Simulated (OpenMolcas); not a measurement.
# Tc⁵⁺ among point charges: CASSCF and CASPT2 levels and susceptibility, part 2 of 2

Aim: the splitting of the states of Tc⁵⁺ in the field of 6 point charges, its lowest levels with spin-orbit coupling and its magnetic susceptibility.

OpenMolcas 26.06; ANO-RCC-VDZP, DKH2, active space 2 electrons in 5 orbitals (4d), orbitals: per spin and parity. Surroundings: 6 point charges of -1.7 e arranged as a tetragonal octahedron (D4h), 1.78 Å from the ion, with the axial distance 1.851 Å. The steps go on from the part before.

## 6. CASPT2: IPEA 0.25, imaginary shift 0.1 (closed shells correlated: 4s 4p)

a.inp

```
>>> COPY JOB001 $Project.JobIph
&CASPT2
Multistate=10 1 2 3 4 5 6 7 8 9 10
NoMult
Frozen=8 6
IPEA=0.25
Imaginary=0.1
MaxIter=60
WThr=0.0 0.3 0.05
PrWF=0.5
NoMix
>>> COPY JOB002 $Project.JobIph
&CASPT2
Multistate=15 1 2 3 4 5 6 7 8 9 10 11 12 13 14 15
NoMult
Frozen=8 6
IPEA=0.25
Imaginary=0.1
MaxIter=60
WThr=0.0 0.3 0.05
PrWF=0.5
NoMix
```

Output:

```text
Orbital specifications:
      -----------------------

      Symmetry species                           1   2
                                                ag  au
      Frozen orbitals                            8   6
      Inactive orbitals                          1   3
      Active orbitals                            5   0
      Secondary orbitals                         7  13
      Deleted orbitals                           0   0
      Number of basis functions                 21  22
Type of calculation                        SS-CASPT2
      Fock operator                              state-specific
      IPEA shift                                 0.25
      Real shift                                 0.00
      Imaginary shift                            0.10
      The input orbitals will be transformed to quasi-canonical
Reference energy:       -4292.0891672274
      E2 (Non-variational):      -0.1695677734
      Shift correction:          -0.0000755854
      E2 (Variational):          -0.1696433587
      Total energy:           -4292.2588105861
      Residual norm:              0.0000002501
      Reference weight:           0.96631
      Contributions to the CASPT2 correlation energy
      Active & Virtual Only:         -0.0033712722
      One Inactive Excited:          -0.0628290065
      Two Inactive Excited:          -0.1033674947
Reference energy:       -4292.0845311746
      E2 (Non-variational):      -0.1691781588
      Shift correction:          -0.0000752661
      E2 (Variational):          -0.1692534249
      Total energy:           -4292.2537845995
      Residual norm:              0.0000002454
      Reference weight:           0.96643
      Contributions to the CASPT2 correlation energy
      Active & Virtual Only:         -0.0033235350
      One Inactive Excited:          -0.0626918516
      Two Inactive Excited:          -0.1031627722
::    CASPT2 Root  1     Total energy:  -4292.25881059
::    CASPT2 Root  2     Total energy:  -4292.25378460
::    CASPT2 Root  3     Total energy:  -4292.25378459
::    CASPT2 Root  4     Total energy:  -4292.21298562
::    CASPT2 Root  5     Total energy:  -4292.20981141
::    CASPT2 Root  6     Total energy:  -4292.20981141
::    CASPT2 Root  7     Total energy:  -4292.15997269
::    CASPT2 Root  8     Total energy:  -4292.16817323
::    CASPT2 Root  9     Total energy:  -4292.16817324
::    CASPT2 Root 10     Total energy:  -4292.15159453
Orbital specifications:
      -----------------------

      Symmetry species                           1   2
                                                ag  au
      Frozen orbitals                            8   6
      Inactive orbitals                          1   3
      Active orbitals                            5   0
      Secondary orbitals                         7  13
      Deleted orbitals                           0   0
      Number of basis functions                 21  22
Type of calculation                        SS-CASPT2
      Fock operator                              state-specific
      IPEA shift                                 0.25
      Real shift                                 0.00
      Imaginary shift                            0.10
      The input orbitals will be transformed to quasi-canonical
Reference energy:       -4292.0276452158
      E2 (Non-variational):      -0.1775391351
      Shift correction:          -0.0000886892
      E2 (Variational):          -0.1776278243
      Total energy:           -4292.2052730401
      Residual norm:              0.0000005648
      Reference weight:           0.96367
      Contributions to the CASPT2 correlation energy
      Active & Virtual Only:         -0.0073128273
      One Inactive Excited:          -0.0633396495
      Two Inactive Excited:          -0.1068866583
Reference energy:       -4292.0255898689
      E2 (Non-variational):      -0.1767293365
      Shift correction:          -0.0000845199
      E2 (Variational):          -0.1768138563
      Total energy:           -4292.2024037253
      Residual norm:              0.0000002833
      Reference weight:           0.96415
      Contributions to the CASPT2 correlation energy
      Active & Virtual Only:         -0.0065784235
      One Inactive Excited:          -0.0640330045
      Two Inactive Excited:          -0.1061179085
::    CASPT2 Root  1     Total energy:  -4292.20527304
::    CASPT2 Root  2     Total energy:  -4292.20240373
::    CASPT2 Root  3     Total energy:  -4292.19957281
::    CASPT2 Root  4     Total energy:  -4292.19957278
::    CASPT2 Root  5     Total energy:  -4292.19579185
::    CASPT2 Root  6     Total energy:  -4292.14803961
::    CASPT2 Root  7     Total energy:  -4292.14808351
::    CASPT2 Root  8     Total energy:  -4292.14808349
::    CASPT2 Root  9     Total energy:  -4292.14809126
::    CASPT2 Root 10     Total energy:  -4292.13387015
::    CASPT2 Root 11     Total energy:  -4292.13387012
::    CASPT2 Root 12     Total energy:  -4292.12019448
::    CASPT2 Root 13     Total energy:  -4292.09521825
::    CASPT2 Root 14     Total energy:  -4292.09603237
::    CASPT2 Root 15     Total energy:  -4292.00700953
```

This run: 1.9 s of run time, 1 thread of Arm Neoverse V1, shared host.

SS-CASPT2: lowest energy less the reference's lowest, -0.1696 hartree; reference weights 0.959 to 0.967.

Spin-free states, with their symmetry labels:

| state | degeneracy | E (cm-1) | free-ion L (%) |
| --- | --- | --- | --- |
| 3A2 | 1 | 0 | F (95) |
| 3E | 2 | 1103 | F (97) |
| 3B2 | 1 | 10057 | F (100) |
| 3E | 2 | 10754 | F (99) |
| 1B2 | 1 | 11750 | D (70) |
| 1B1 | 1 | 12380 | D (57) |
| 1E | 2 | 13001 | D (71) |
| 1A1 | 1 | 13831 | D (57) |
| 3E | 2 | 19893 | P (95) |
| 3B1 | 1 | 21692 | F (100) |
| 3A2 | 1 | 23531 | P (95) |
| 1A1 | 1 | 24300 | G (85) |
| 1E | 2 | 24302 | G (80) |
| 1B2 | 1 | 24311 | G (70) |
| 1E | 2 | 27421 | G (91) |
| 1A2 | 1 | 30423 | G (100) |
| 1A1 | 1 | 35726 | G (58) |
| 1B1 | 1 | 35904 | G (57) |
| 1A1 | 1 | 55264 | S (85) |

With spin-orbit coupling:

```
E (cm-1)  Degeneracy  Label  2S+1               g
       0           1     A1     3                
     310           2      E     3  0.00 0.00 2.72
     860           1     B1     3                
    1120           1     B2     3                
    2360           2      E     3  0.00 0.00 1.29
    2660           1     A2     3                
    3290           1     A1     3                
   10320           1     B2     3                
   10440           2      E     3  0.00 0.00 2.54
   10860           1     B1     3                
   11830           2      E     3  0.00 0.00 1.64
   11880           1     B1     3                
   12130           1     A2     3                
   12240           1     A1     3                
   13220           1     B1     1                
   13640           1     B2     1                
   14350           2      E     1  0.00 0.00 0.17
   14650           1     A1     1                
   20140           1     A1     3                
   20410           1     A2     3                
   20850           2      E     3  0.00 0.00 1.48
   21380           1     B2     3                
   21560           1     B1     3                
   22510           1     B2     3
```

Powder χT (cm³ K/mol): 0.00 at 2 K, 0.00 at 5 K, 0.01 at 10 K, 0.01 at 20 K, 0.03 at 50 K, 0.06 at 100 K, 0.10 at 150 K, 0.15 at 200 K, 0.19 at 250 K, 0.22 at 300 K.

## 7. The methods side by side

A. CASSCF
B. SS-CASPT2, IPEA 0.25, imaginary shift 0.1 (closed shells correlated: 4s 4p)

| method | ground state | first state of that spin (cm-1) | first gap with spin-orbit (cm-1) | χT at 300 K |
| --- | --- | --- | --- | --- |
| A | 3A2 | 3E 1017 | 309.3 | 0.22 |
| B | 3A2 | 3E 1103 | 311.2 | 0.22 |

## 8. What came out

The summary covers parts 1 to 2.

```
                                            quantity                                                                        value
                                              method  SS-CASPT2, IPEA 0.25, imaginary shift 0.1 (closed shells correlated: 4s 4p)
                              spin-free ground state                                              3A2, 1-fold in its orbital part
first state of the same spin within the active space                                                              3E at 1100 cm⁻¹
                                        lowest level                                                                    1-fold A1
                                          next level                                                                   311.2 cm⁻¹
                                         χT at 300 K                                                               0.22 cm³ K/mol
                           effective moment at 300 K                                                                      1.34 μB
```

Cost by method:

| method | time of its own steps | time with the reference |
| --- | --- | --- |
| A. CASSCF | 4.9 s | 4.9 s |
| B. SS-CASPT2, IPEA 0.25, imaginary shift 0.1, +4s 4p | 1.9 s | 6.7 s |

Times are of one thread on a shared host.

In words: The spin-free ground state (3A2) comes to 95 % from free-ion F terms and keeps the highest spin of the shell. χT at 300 K is 0.22, against 1.00 cm³ K/mol for the spin alone, so spin-orbit coupling lowers it. The field of point charges can differ much from that of real complexes. This is an electrostatic model: the charges have no orbitals.
